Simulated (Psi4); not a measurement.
# UTPSS-VV10/def2-SVPD (density fitting, core potential) run of C6H2I2OS (SMILES O=C1C(I)=CC(=S)C=C1I)

What is the electrostatic solvation energy at fixed shape (ddPCM, cyclohexane) of C6H2I2OS at UTPSS-VV10/def2-SVPD (density fitting, core potential)? 

The results are computed with Psi4 1.11.

1 further run of the same task is left out (it didn't finish).

**1. The molecule**

The species is C6H2I2OS (12 atoms), meant as a singlet with charge 0. SMILES: `O=C1C(I)=CC(=S)C=C1I`. The coordinates come from a GFN2-xTB relaxation.

Bond lengths: O1–C2 1.210 Å, C2–C3 1.470 Å, C3–I4 2.092 Å, C3–C5 1.347 Å, C5–C6 1.432 Å, C6–S7 1.658 Å, C6–C8 1.432 Å, C2–C9 1.470 Å, C8–C9 1.347 Å, C9–I10 2.092 Å, C5–H11 1.080 Å, C8–H12 1.080 Å. Some angles: O1–C2–C3 122.9°, O1–C2–C9 122.9°, C3–C2–C9 114.1°, C2–C3–I4 114.2°, C2–C3–C5 122.9°, I4–C3–C5 123.0°, C3–C5–C6 120.7°, C5–C6–S7 120.6°, C5–C6–C8 118.7°, S7–C6–C8 120.6°.

**2. Energy and one-electron properties at UTPSS-VV10/def2-SVPD (density fitting, core potential)**

The input, input.dat:

```
memory 3300 mb

molecule {
  O      0.000000     2.613900     0.000000
  C      0.000000     1.404010     0.000000
  C      1.233730     0.604450     0.000000
  I      2.990350     1.739850     0.000000
  C      1.231990    -0.742200     0.000000
  C      0.000000    -1.472180     0.000000
  S      0.000000    -3.130470     0.000000
  C     -1.231990    -0.742200     0.000000
  C     -1.233730     0.604450     0.000000
  I     -2.990350     1.739850     0.000000
  H      2.151010    -1.309720     0.000000
  H     -2.151010    -1.309720     0.000000
  units angstrom
  symmetry c1
  no_reorient
  no_com
}

set {
  basis     def2-SVPD
  reference uks
  scf_type  df
}

e, wfn = energy("tpss-nl", return_wfn=True)
oeprop(wfn, "DIPOLE", "MULTIPOLE(3)", "ESP_AT_NUCLEI", "NO_OCCUPATIONS")
print_variables()
```

Started as:

```
$ psi4 -i input.dat -o output.dat -n 1
```

output.dat:

```text
[...]
    !!!  WARNING: ECP capability is in beta. Please check occupations closely.  !!!
[...]
  Running in c1 symmetry.
[...]
  Nuclear repulsion =  848.849370268717621
[...]
  Multiplicity = 1
[...]
  Nalpha       = 56
  Nbeta        = 56
[...]
    Number of basis functions: 256
[...]
   @DF-UKS iter   1: -1294.25232126633796   -1.32690e-01   7.22706e-03 DIIS/ADIIS
[...]
   @DF-UKS iter  15: -1297.60139067758450   -3.75856e-08   4.30915e-07 DIIS
[...]
   @S^2 Observed:                3.481659405E-13
[...]
    Orbital Energies [Eh]
    ---------------------
    Alpha Occupied:
       1A    -88.363137     2A    -18.927335     3A    -10.123365
       4A    -10.092888     5A    -10.086149     6A    -10.086135
       7A    -10.056470     8A    -10.056466     9A     -7.758033
      10A     -6.669709    11A     -6.669708    12A     -5.744595
      13A     -5.743734    14A     -5.733336    15A     -4.730632
      16A     -4.730632    17A     -4.715413    18A     -4.715413
      19A     -4.713376    20A     -4.713376    21A     -1.845376
      22A     -1.845373    23A     -1.841213    24A     -1.841210
      25A     -1.839679    26A     -1.839679    27A     -1.827108
      28A     -1.827107    29A     -1.827046    30A     -1.827045
      31A     -1.005207    32A     -0.846303    33A     -0.761728
      34A     -0.755241    35A     -0.672743    36A     -0.668673
[...]
  @DF-UKS Final Energy: -1297.60139067758450
   => Energetics <=
    Nuclear Repulsion Energy =            848.8493702687176210
    One-Electron Energy =               -3687.1817805723312631
    Two-Electron Energy =                1651.9498419598903638
    DFT Exchange-Correlation Energy =    -111.7583877324362192
    Empirical Dispersion Energy =           0.0000000000000000
    VV10 Nonlocal Energy =                  0.5395653985751853
    Total Energy =                      -1297.6013906775845044
[...]
 Multipole Moments:
 ------------------------------------------------------------------------------------
     Multipole            Electronic (a.u.)      Nuclear  (a.u.)        Total (a.u.)
 ------------------------------------------------------------------------------------
 L = 1.  Multiply by 2.5417464519 to convert [e a0] to [Debye]
 Dipole X            :          0.0000163            0.0000000            0.0000163
 Dipole Y            :       -100.6182416          100.4100686           -0.2081731
 Dipole Z            :         -0.0000002            0.0000000           -0.0000002
 Magnitude           :                                                    0.2081731
[...]
```

Run time: 6.5 min. Hardware: 1 thread of Intel Xeon Platinum 8559C (Emerald Rapids), shared host; peak memory 2.1 GiB.

**3. Energy and one-electron properties at UTPSS-VV10/def2-SVPD (density fitting, core potential, ddPCM cyclohexane)**

The input, input.json:

```json
{
 "schema_name": "qcschema_input",
 "schema_version": 1,
 "molecule": {
  "schema_name": "qcschema_molecule",
  "schema_version": 2,
  "symbols": ["O", "C", "C", "I", "C", "C", "S", "C", "C", "I", "H", "H"],
  "geometry": [0.0, 4.93955512, 0.0, 0.0, 2.65319438, 0.0, 2.33141181, 1.14224496, 0.0, 5.65094252, 3.28784, 0.0, 2.32812369, -1.40255473, 0.0, 0.0, -2.78201701, 0.0, 0.0, -5.91573094, 0.0, -2.32812369, -1.40255473, 0.0, -2.33141181, 1.14224496, 0.0, -5.65094252, 3.28784, 0.0, 4.06481979, -2.4750121, 0.0, -4.06481979, -2.4750121, 0.0],
  "molecular_charge": 0,
  "molecular_multiplicity": 1,
  "fix_symmetry": "c1",
  "fix_com": true,
  "fix_orientation": true
 },
 "driver": "energy",
 "model": {
  "method": "tpss-nl",
  "basis": "def2-SVPD"
 },
 "keywords": {
  "reference": "uks",
  "scf_type": "df",
  "ddx": true,
  "ddx_model": "pcm",
  "ddx_solvent": "cyclohexane",
  "ddx_radii_set": "uff",
  "scf_properties": ["DIPOLE", "MULTIPOLE(3)", "ESP_AT_NUCLEI", "NO_OCCUPATIONS"]
 }
}
```

Started as:

```
$ psi4 --qcschema input.json -n 1 --memory 3300MB
```

stdout:

```text
[...]
    !!!  WARNING: ECP capability is in beta. Please check occupations closely.  !!!
[...]
  Running in c1 symmetry.
[...]
  Nuclear repulsion =  848.849370327876500
[...]
  Multiplicity = 1
[...]
  Nalpha       = 56
  Nbeta        = 56
[...]
    Number of basis functions: 256
[...]
   @DF-UKS iter   1: -1294.37151056360176   -5.30820e-01   7.19728e-03 DIIS/ADIIS
[...]
   @DF-UKS iter  14: -1297.60394728516667   -4.79447e-07   4.26570e-07 DIIS
[...]
   @S^2 Observed:                5.115907697E-13
[...]
    Orbital Energies [Eh]
    ---------------------
    Alpha Occupied:
       1A    -88.364233     2A    -18.928812     3A    -10.124388
       4A    -10.093094     5A    -10.085658     6A    -10.085651
       7A    -10.055744     8A    -10.055740     9A     -7.759099
      10A     -6.669796    11A     -6.669795    12A     -5.745572
      13A     -5.744792    14A     -5.734508    15A     -4.730686
      16A     -4.730685    17A     -4.715500    18A     -4.715500
      19A     -4.713497    20A     -4.713496    21A     -1.845420
      22A     -1.845416    23A     -1.841264    24A     -1.841261
      25A     -1.839762    26A     -1.839761    27A     -1.827227
      28A     -1.827226    29A     -1.827166    30A     -1.827165
      31A     -1.006712    32A     -0.845988    33A     -0.761192
      34A     -0.755513    35A     -0.672842    36A     -0.668417
[...]
  @DF-UKS Final Energy: -1297.60394728516667
   => Energetics <=
    Nuclear Repulsion Energy =            848.8493703278764997
    One-Electron Energy =               -3687.1370098359443546
    Two-Electron Energy =                1651.9046992302298804
    DFT Exchange-Correlation Energy =    -111.7578808802562662
    Empirical Dispersion Energy =           0.0000000000000000
    VV10 Nonlocal Energy =                  0.5395926357724907
    DD Solvation Energy =                 -0.0027187628449070
    Total Energy =                      -1297.6039472851666687
[...]
 Multipole Moments:
 ------------------------------------------------------------------------------------
     Multipole            Electronic (a.u.)      Nuclear  (a.u.)        Total (a.u.)
 ------------------------------------------------------------------------------------
 L = 1.  Multiply by 2.5417464519 to convert [e a0] to [Debye]
 Dipole X            :         -0.0000114            0.0000000           -0.0000114
 Dipole Y            :       -100.6406257          100.4100687           -0.2305570
 Dipole Z            :         -0.0000001            0.0000000           -0.0000001
 Magnitude           :                                                    0.2305570
[...]
```

The result, in JSON:

```text
{
 "driver": "energy",
 "model": {
  "method": "tpss-nl",
  "basis": "def2-SVPD"
 },
 "success": true,
 "return_result": -1297.6039472851667,
 "properties": {
  "calcinfo_nbasis": 256,
  "calcinfo_nmo": 256,
  "calcinfo_nalpha": 56,
  "calcinfo_nbeta": 56,
  "calcinfo_natom": 12,
  "nuclear_repulsion_energy": 1535.4933345382758,
  "return_energy": -1297.6039472851667,
  "scf_one_electron_energy": -3687.1370098359444,
  "scf_two_electron_energy": 1651.9046992302299,
  "scf_vv10_energy": 0.5395926357724907,
  "scf_xc_energy": -111.75788088025627,
  "scf_dipole_moment": [-1.1425895346306447e-05, -0.2305570455927608, -6.589692462846397e-08],
  "scf_total_energy": -1297.6039472851667,
  "scf_iterations": 14
 }
}
```

It took 7 min on 1 thread of Intel Xeon Platinum 8559C (Emerald Rapids), shared host; peak memory 2.1 GiB.

**4. What came out**

At UTPSS-VV10/def2-SVPD (density fitting, core potential):

| quantity | value |
| --- | --- |
| gas phase: total energy | -1297.60139 Eh |
| gas phase: dipole moment | 0.53 D |
| gas phase: HOMO energy | -6.09 eV |
| gas phase: LUMO energy | -5.06 eV |
| gas phase: HOMO–LUMO gap | 1.02 eV |
| ddPCM, cyclohexane: total energy | -1297.60395 Eh |
| ddPCM, cyclohexane: dipole moment | 0.59 D |
| ddPCM, cyclohexane: HOMO energy | -6.14 eV |
| ddPCM, cyclohexane: LUMO energy | -5.08 eV |
| ddPCM, cyclohexane: HOMO–LUMO gap | 1.06 eV |
| ddPCM, cyclohexane: solvent term in the energy | -7.1 kJ/mol |
| energy change from gas to solvent at fixed shape | -0.070 eV |

In words: The solvent model (ddPCM, cyclohexane) lowers the energy by 0.07 eV (−1.6 kcal/mol) at the same shape. It holds the electrostatic part alone, without cavity or dispersion terms.
